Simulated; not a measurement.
# C2H6BFO: two torsions

Method: RKS PBE-D4/def2-TZVP; program: unnamed code.

**1. The system as given**

SMILES `OCCBF`, 11 atoms, charge 0, spin multiplicity 1.

Atoms are counted from 1 here; the program's logs count them from 0.

Bond lengths: O1–C2 1.416 Å, O1–H6 0.975 Å, C2–C3 1.536 Å, C2–H7 1.111 Å, C2–H8 1.119 Å, C3–B4 1.565 Å, C3–H9 1.115 Å, C3–H10 1.117 Å, B4–F5 1.346 Å, B4–H11 1.222 Å. Angles: C2–O1–H6 106.6°, O1–C2–C3 112.8°, O1–C2–H7 106.3°, O1–C2–H8 111.8°, C3–C2–H7 110.2°, C3–C2–H8 109.4°, H7–C2–H8 106.1°, C2–C3–B4 116.4°, C2–C3–H9 111.9°, C2–C3–H10 110.0°, B4–C3–H9 108.1°, B4–C3–H10 105.8°, H9–C3–H10 103.8°, C3–B4–F5 120.0°, C3–B4–H11 124.3°, F5–B4–H11 115.7°.

As a file:

```xyz
11
charge 0, multiplicity 1
O    -1.3352   -0.0716    1.2548
C    -0.2090   -0.7971    0.7954
C     0.7850    0.0782    0.0167
B     0.2196    0.8287   -1.2343
F    -1.0913    0.7500   -1.5306
H    -1.8559    0.1646    0.4651
H     0.2792   -1.2200    1.6988
H    -0.5064   -1.6717    0.1643
H     1.6849   -0.4985   -0.3020
H     1.2002    0.8716    0.6847
H     0.8943    1.5089   -1.9923
```

This geometry comes from a loose relaxation at PBE in a small basis, which is not shown.

**3. Setting up the map**

First coordinate, dihedral O1–C2–C3–B4: 12 values from −180 to 150 °, periodic. Second coordinate, dihedral H6–O1–C2–C3: 12 values from −180 to 150 °, periodic.

Nothing else is relaxed (all other coordinates rigid). Energies count from the relaxed molecule at the same level. Points are written as (first, second).

(The set-up runs are not shown.)

**4. Grid point (90°, −150°)**

Input file input.yaml:

```yaml
crystal:
  periodic: [false, false, false]
  atoms:
    - { symbol: O, position_ang: [-1.324347, -0.072456, 1.290292] }
    - { symbol: C, position_ang: [-0.201778, -0.798983, 0.785885] }
    - { symbol: C, position_ang: [0.314053, -1.849256, 1.774658] }
    - { symbol: B, position_ang: [-0.306722, -3.277438, 1.677869] }
    - { symbol: F, position_ang: [-1.225439, -3.551753, 0.73184] }
    - { symbol: H, position_ang: [-1.866734, 0.185527, 0.525101] }
    - { symbol: H, position_ang: [-0.555218, -1.279792, -0.137914] }
    - { symbol: H, position_ang: [0.617438, -0.111629, 0.501617] }
    - { symbol: H, position_ang: [0.190409, -1.498382, 2.818463] }
    - { symbol: H, position_ang: [1.410679, -1.961978, 1.665031] }
    - { symbol: H, position_ang: [-0.020844, -4.192171, 2.411093] }
basis:
  gaussian: { orbitals: def2-TZVP }
hamiltonian:
  xc: pbe
  dispersion: d4
output:
  forces: true
```

Run with:

```
$ dft run input.yaml --threads 1 --pin off --max-ram 2560MiB --backend cpu --events-out ev --progress --plain --runs-dir out
```

Q: Estimate wall time and peak memory on 1 thread of Intel Xeon 6975P-C (Granite Rapids), shared host.

About 3 s, with a peak of 0.22 GiB.
